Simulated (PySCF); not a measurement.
**Ce(BH4)3: forces at shaken geometries**

How stiff is Ce(BH4)3? Its atoms are displaced at random by several amounts. It is a constructed species; whether it can be made isn't addressed.

The runs use PySCF 2.14.0; PBE0, Ce lcecp-1-SVP with ECP47, B def2-SVP, H def2-SVP; scalar-relativistic core potentials, no spin–orbit coupling.

6 further runs of the same task are left out: 2 for a known fault of the program, 4 that didn't finish.

## Step 1: The system as given

16 atoms, charge 0, spin multiplicity 1.

Bond lengths: Ce1–B2 2.572 Å, Ce1–H4 2.371 Å, Ce1–H5 2.371 Å, Ce1–H6 2.400 Å, Ce1–B7 2.572 Å, Ce1–H9 2.371 Å, Ce1–H10 2.371 Å, Ce1–H11 2.400 Å, Ce1–B12 2.572 Å, Ce1–H14 2.371 Å, Ce1–H15 2.371 Å, Ce1–H16 2.400 Å, B2–H3 1.206 Å, B2–H4 1.259 Å, B2–H5 1.259 Å, B2–H6 1.250 Å, B7–H8 1.206 Å, B7–H9 1.259 Å and more. Angles: B2–Ce1–H4 29.2°, B2–Ce1–H5 29.2°, B2–Ce1–H6 28.9°, B2–Ce1–B7 120.0°, B2–Ce1–H9 102.9°, B2–Ce1–H10 102.9°, B2–Ce1–H11 148.9°, B2–Ce1–B12 120.0°, B2–Ce1–H14 130.6°, B2–Ce1–H15 130.6°, B2–Ce1–H16 91.1°, H4–Ce1–H5 49.6°, H4–Ce1–H6 49.8°, H4–Ce1–B7 130.6°, H4–Ce1–H9 103.6°, H4–Ce1–H10 126.0°, H4–Ce1–H11 151.1°, H4–Ce1–B12 102.9° and more.

Geometry (Å):

| atom | x (Å) | y (Å) | z (Å) |
| --- | --- | --- | --- |
| Ce1 | 0.0000 | 0.0000 | 0.0000 |
| B2 | 2.5724 | 0.0114 | 0.0000 |
| H3 | 3.7782 | -0.0080 | 0.0000 |
| H4 | 2.0728 | -0.5766 | 0.9952 |
| H5 | 2.0728 | -0.5766 | -0.9952 |
| H6 | 2.0965 | 1.1672 | 0.0000 |
| B7 | -1.2961 | 2.2220 | 0.0000 |
| H8 | -1.8821 | 3.2760 | 0.0000 |
| H9 | -0.5371 | 2.0834 | 0.9952 |
| H10 | -0.5371 | 2.0834 | -0.9952 |
| H11 | -2.0591 | 1.2320 | 0.0000 |
| B12 | -1.2763 | -2.2335 | 0.0000 |
| H13 | -1.8961 | -3.2680 | 0.0000 |
| H14 | -1.5357 | -1.5069 | 0.9952 |
| H15 | -1.5357 | -1.5069 | -0.9952 |
| H16 | -0.0374 | -2.3992 | 0.0000 |

Formal oxidation states: Ce +3. Each metal's 1 4f electrons lie in its core potential, so multiplicities, spins and levels count the valence alone. An earlier session relaxed this geometry at PBE0, Ce lcecp-1-SVP with ECP47, B def2-SVP, H def2-SVP (singlet, point group C3h).

Its energy there is -113.854247 Eh.

## Step 2: Atoms moved at random, σ = 0.15 Å

The input, run.py (the lines that set the calculation):

```python
mol = gto.M(atom='''
Ce    -0.15640    -0.18619    -0.14565
B      2.53507     0.09083     0.16270
H      3.42498    -0.07259     0.14161
H      2.02004    -0.48010     0.65141
H      1.96217    -0.81116    -0.94821
H      2.27005     1.15474    -0.04015
B     -1.33218     2.51213     0.01790
H     -1.91227     3.27919    -0.05748
H     -0.44352     2.24289     0.84159
H     -0.30833     1.80999    -0.89968
H     -1.77025     1.17009    -0.03781
B     -1.19030    -2.07463    -0.13131
H     -1.77838    -3.26304     0.08738
H     -1.63969    -1.40815     1.12113
H     -1.64008    -1.52425    -0.93479
H     -0.04090    -2.43975     0.17137''',
    basis={'Ce': 'lcecp-1-SVP', 'B': 'def2-SVP', 'H': 'def2-SVP'},
    ecp={'Ce': 'lcecp-1-SVP'},
    charge=0, spin=0)
mf = dft.RKS(mol, xc='PBE0')
mf.grids.atom_grid = (50, 194)  # f atoms: unpruned, at least (60, 302)
mf = mf.density_fit()  # fitting sets: Ce AutoAux, B def2-universal-JKFIT, H def2-universal-JKFIT
mf.conv_tol = 1e-08; mf.max_cycle = 55
mf.kernel(dm0)  # dm0: the density of the relaxed state
```

Command:

```sh
$ OMP_NUM_THREADS=4 python run.py
```

The log of the run:

```text
init E= -113.455778800075
  HOMO = -0.398313060703284  LUMO = -0.212035789038127  gap/eV = 5.06886
cycle= 1 E= -113.45177786664  delta_E= 0.004  |g|= 0.289  |ddm|= 1.49
  HOMO = -0.242918593115531  LUMO = -0.0697460638334979  gap/eV = 4.71226
cycle= 2 E= -113.459710408435  delta_E= -0.00793  |g|= 0.262  |ddm|=  1.1
  HOMO = -0.281680839347144  LUMO = -0.105221653742095  gap/eV = 4.80170
cycle= 3 E= -113.485378097609  delta_E= -0.0257  |g|= 0.0541  |ddm|= 0.545
  HOMO = -0.285808721506338  LUMO = -0.101988327827913  gap/eV = 5.00201
cycle= 4 E= -113.486507270486  delta_E= -0.00113  |g|= 0.00979  |ddm|= 0.0838
  HOMO = -0.286141370810799  LUMO = -0.102896855107714  gap/eV = 4.98634
cycle= 5 E= -113.48654210051  delta_E= -3.48e-05  |g|= 0.00356  |ddm|= 0.0209
  HOMO = -0.286102197471242  LUMO = -0.102744191991405  gap/eV = 4.98943
cycle= 6 E= -113.486546552199  delta_E= -4.45e-06  |g|= 0.000751  |ddm|= 0.00683
  HOMO = -0.286110329144093  LUMO = -0.10278265658221  gap/eV = 4.98860
cycle= 7 E= -113.486546751056  delta_E= -1.99e-07  |g|= 0.000192  |ddm|= 0.00122
  HOMO = -0.286103536470344  LUMO = -0.102768107462524  gap/eV = 4.98881
cycle= 8 E= -113.486546766126  delta_E= -1.51e-08  |g|= 3.73e-05  |ddm|= 0.000373
  HOMO = -0.286099398373597  LUMO = -0.102766981701666  gap/eV = 4.98873
cycle= 9 E= -113.486546766716  delta_E= -5.9e-10  |g|= 1.23e-05  |ddm|= 9.15e-05
  HOMO = -0.28610033314838  LUMO = -0.102766736554167  gap/eV = 4.98876
Extra cycle  E= -113.486546766729  delta_E= -1.28e-11  |g|= 1.16e-05  |ddm|= 3.85e-05
converged SCF energy = -113.486546766729
```

Wall time 5.3 s (4 threads of Arm Neoverse V1, shared host).

Read off: E = -113.486547 Eh (+10.006 eV from the relaxed state), HOMO -7.79 eV, LUMO -2.80 eV, Mulliken charge on Ce1 +0.78 e, largest force component 15.475 eV/Å. 

| atom | Fx | Fy | Fz (eV/Å) |
| --- | --- | --- | --- |
| Ce1 | 4.852 | 6.559 | 0.582 |
| B2 | -6.840 | 7.720 | -9.447 |
| H3 | 15.475 | -2.908 | -0.081 |
| H4 | -8.625 | -9.077 | 9.758 |
| H5 | 0.494 | 1.328 | 0.327 |
| H6 | -1.302 | 2.651 | -0.507 |
| B7 | 8.797 | -13.620 | 0.159 |
| H8 | -6.307 | 8.530 | -1.272 |
| H9 | -0.326 | 0.664 | 0.669 |
| H10 | -1.317 | 2.314 | -0.356 |
| H11 | -1.393 | 2.085 | 0.343 |
| B12 | -2.996 | -9.570 | 7.539 |
| H13 | 0.579 | 1.824 | -0.780 |
| H14 | 0.781 | -0.896 | -2.249 |
| H15 | -1.606 | 1.842 | -3.743 |
| H16 | -0.268 | 0.553 | -0.941 |

## Step 3: Atoms moved at random, σ = 0.06 Å

The input, run.py (the lines that set the calculation):

```python
mol = gto.M(atom='''
Ce     0.11101    -0.01451     0.03988
B      2.61672     0.10795     0.00545
H      3.85036     0.06681     0.04926
H      2.07785    -0.67734     1.03738
H      2.07531    -0.59304    -0.97279
H      2.10086     1.05201    -0.00706
B     -1.40001     2.20887    -0.00192
H     -1.85928     3.20742    -0.00691
H     -0.63401     2.02313     1.03227
H     -0.52420     2.16297    -1.07570
H     -2.17975     1.28162     0.06593
B     -1.25231    -2.16436     0.00340
H     -1.85679    -3.28696    -0.04891
H     -1.57145    -1.52881     1.02130
H     -1.55966    -1.49357    -1.01557
H      0.00535    -2.35220    -0.12601''',
    basis={'Ce': 'lcecp-1-SVP', 'B': 'def2-SVP', 'H': 'def2-SVP'},
    ecp={'Ce': 'lcecp-1-SVP'},
    charge=0, spin=0)
mf = dft.RKS(mol, xc='PBE0')
mf.grids.atom_grid = (50, 194)  # f atoms: unpruned, at least (60, 302)
mf = mf.density_fit()  # fitting sets: Ce AutoAux, B def2-universal-JKFIT, H def2-universal-JKFIT
mf.conv_tol = 1e-08; mf.max_cycle = 55
mf.kernel(dm0)  # dm0: the density of the relaxed state
```

Command:

```sh
$ OMP_NUM_THREADS=4 python run.py
```

The log of the run:

```text
init E= -113.777647830036
  HOMO = -0.357656516538841  LUMO = -0.128808560196575  gap/eV = 6.22727
cycle= 1 E= -113.808451961468  delta_E= -0.0308  |g|= 0.0768  |ddm|= 0.469
  HOMO = -0.323508591324741  LUMO = -0.100945755465851  gap/eV = 6.05624
cycle= 2 E= -113.80980172358  delta_E= -0.00135  |g|= 0.056  |ddm|= 0.211
  HOMO = -0.332446475767344  LUMO = -0.106284698323978  gap/eV = 6.15418
cycle= 3 E= -113.810930676891  delta_E= -0.00113  |g|= 0.0113  |ddm|= 0.0908
  HOMO = -0.332195830581849  LUMO = -0.106064285407471  gap/eV = 6.15335
cycle= 4 E= -113.810975462938  delta_E= -4.48e-05  |g|= 0.00139  |ddm|= 0.0165
  HOMO = -0.332372378321598  LUMO = -0.106132376979637  gap/eV = 6.15630
cycle= 5 E= -113.81097628902  delta_E= -8.26e-07  |g|= 0.000478  |ddm|= 0.0029
  HOMO = -0.332377623244429  LUMO = -0.106136794764301  gap/eV = 6.15633
cycle= 6 E= -113.81097637097  delta_E= -8.19e-08  |g|= 0.000106  |ddm|= 0.000769
  HOMO = -0.332359327339761  LUMO = -0.10614036500922  gap/eV = 6.15573
cycle= 7 E= -113.810976375316  delta_E= -4.35e-09  |g|= 3.33e-05  |ddm|= 0.000192
  HOMO = -0.332362639229408  LUMO = -0.106129891796418  gap/eV = 6.15611
Extra cycle  E= -113.810976375262  delta_E= 5.41e-11  |g|= 3.57e-05  |ddm|= 0.000116
converged SCF energy = -113.810976375262
```

Run time: 5.3 s. Hardware: 4 threads of Arm Neoverse V1, shared host.

Read off: E = -113.810976 Eh (+1.177 eV from the relaxed state), HOMO -9.04 eV, LUMO -2.89 eV, Mulliken charge on Ce1 +0.90 e, largest force component 6.082 eV/Å. 

| atom | Fx | Fy | Fz (eV/Å) |
| --- | --- | --- | --- |
| Ce1 | -1.772 | 0.663 | -0.151 |
| B2 | 2.278 | -6.082 | 0.570 |
| H3 | -0.727 | 0.137 | -0.133 |
| H4 | 0.716 | 1.153 | -1.038 |
| H5 | 0.659 | 0.479 | 0.425 |
| H6 | -1.868 | 4.476 | 0.160 |
| B7 | 3.149 | -2.664 | -0.442 |
| H8 | -1.450 | 2.999 | 0.102 |
| H9 | -0.071 | 0.180 | -0.412 |
| H10 | -0.937 | -0.534 | 1.281 |
| H11 | -0.149 | -0.610 | -0.411 |
| B12 | -0.528 | -1.901 | -0.748 |
| H13 | 0.642 | 1.150 | 0.118 |
| H14 | 0.370 | 0.221 | 0.031 |
| H15 | 0.100 | 0.260 | 0.230 |
| H16 | -0.413 | 0.074 | 0.418 |

## Step 4: Atoms moved at random, σ = 0.06 Å

The input, run.py (the lines that set the calculation):

```python
mol = gto.M(atom='''
Ce    -0.00341    -0.03916     0.02126
B      2.67570    -0.03976    -0.00173
H      3.89537    -0.05380    -0.02434
H      2.08414    -0.60797     0.97067
H      2.05193    -0.52348    -1.00156
H      2.05228     1.32730     0.02093
B     -1.29189     2.14843     0.08124
H     -1.91399     3.28119    -0.04111
H     -0.61150     2.10666     0.96372
H     -0.51242     1.98352    -0.92511
H     -2.05730     1.28648     0.08343
B     -1.36752    -2.23332    -0.07606
H     -1.95653    -3.24427    -0.12291
H     -1.53116    -1.49659     0.99116
H     -1.53997    -1.45965    -0.92437
H      0.02625    -2.43556    -0.01520''',
    basis={'Ce': 'lcecp-1-SVP', 'B': 'def2-SVP', 'H': 'def2-SVP'},
    ecp={'Ce': 'lcecp-1-SVP'},
    charge=0, spin=0)
mf = dft.RKS(mol, xc='PBE0')
mf.grids.atom_grid = (50, 194)  # f atoms: unpruned, at least (60, 302)
mf = mf.density_fit()  # fitting sets: Ce AutoAux, B def2-universal-JKFIT, H def2-universal-JKFIT
mf.conv_tol = 1e-08; mf.max_cycle = 55
mf.kernel(dm0)  # dm0: the density of the relaxed state
```

Command:

```sh
$ OMP_NUM_THREADS=4 python run.py
```

The log of the run:

```text
init E= -113.74545807082
  HOMO = -0.355014437856132  LUMO = -0.134221910122857  gap/eV = 6.00807
cycle= 1 E= -113.805980557773  delta_E= -0.0605  |g|= 0.102  |ddm|= 0.435
  HOMO = -0.310934588334882  LUMO = -0.102156442817328  gap/eV = 5.68114
cycle= 2 E= -113.808049650373  delta_E= -0.00207  |g|= 0.0805  |ddm|= 0.317
  HOMO = -0.323879916984673  LUMO = -0.105119495935749  gap/eV = 5.95277
cycle= 3 E= -113.810363115059  delta_E= -0.00231  |g|= 0.0122  |ddm|= 0.139
  HOMO = -0.325311064417599  LUMO = -0.105507347322858  gap/eV = 5.98116
cycle= 4 E= -113.810416216135  delta_E= -5.31e-05  |g|= 0.00213  |ddm|= 0.0182
  HOMO = -0.325249290221583  LUMO = -0.105564872741561  gap/eV = 5.97792
cycle= 5 E= -113.81041799868  delta_E= -1.78e-06  |g|= 0.000663  |ddm|= 0.00377
  HOMO = -0.325265037513532  LUMO = -0.105589962061162  gap/eV = 5.97766
cycle= 6 E= -113.810418172452  delta_E= -1.74e-07  |g|= 0.000122  |ddm|= 0.00116
  HOMO = -0.325255246382013  LUMO = -0.105579051535405  gap/eV = 5.97769
cycle= 7 E= -113.81041817717  delta_E= -4.72e-09  |g|= 4.72e-05  |ddm|= 0.000238
  HOMO = -0.325256847869778  LUMO = -0.105584889401097  gap/eV = 5.97758
Extra cycle  E= -113.810418176934  delta_E= 2.36e-10  |g|= 5.4e-05  |ddm|= 0.000141
converged SCF energy = -113.810418176934
```

Run time: 5 s. Hardware: 4 threads of Arm Neoverse V1, shared host.

Read off: E = -113.810418 Eh (+1.193 eV from the relaxed state), HOMO -8.85 eV, LUMO -2.87 eV, Mulliken charge on Ce1 +0.89 e, largest force component 3.414 eV/Å. 

| atom | Fx | Fy | Fz (eV/Å) |
| --- | --- | --- | --- |
| Ce1 | 0.769 | 0.259 | 0.241 |
| B2 | -1.733 | 1.880 | -0.049 |
| H3 | -0.438 | 0.004 | 0.014 |
| H4 | 0.342 | 0.084 | -0.021 |
| H5 | 0.398 | -0.033 | 0.009 |
| H6 | 0.956 | -2.121 | 0.049 |
| B7 | -1.431 | 3.414 | -3.273 |
| H8 | 0.856 | -1.410 | 0.217 |
| H9 | 2.140 | -0.209 | 2.809 |
| H10 | -0.316 | 0.123 | 0.124 |
| H11 | -1.305 | -1.830 | -0.031 |
| B12 | 2.658 | -0.269 | 2.311 |
| H13 | -0.500 | -0.660 | 0.003 |
| H14 | -0.125 | -0.592 | -0.404 |
| H15 | -0.458 | 1.088 | -1.771 |
| H16 | -1.814 | 0.273 | -0.228 |

## Step 5: The displacements side by side

| σ (Å) | energy rise (eV) | harmonic estimate −½ F·u (eV) | largest force component (eV/Å) |
| --- | --- | --- | --- |
| 0.15 | 10.006 | 10.694 | 15.48 |
| 0.06 | 1.177 | 1.203 | 6.08 |
| 0.06 | 1.193 | 1.131 | 3.41 |

Every displacement raises the energy. For a harmonic well the rise equals −½ F·u; the two differ by at most 7 % here (a move with σ = 0.15 Å), from anharmonicity, the grid and the small forces left at the relaxed point. The bases are small and lack diffuse functions. Spin–orbit coupling is left out.
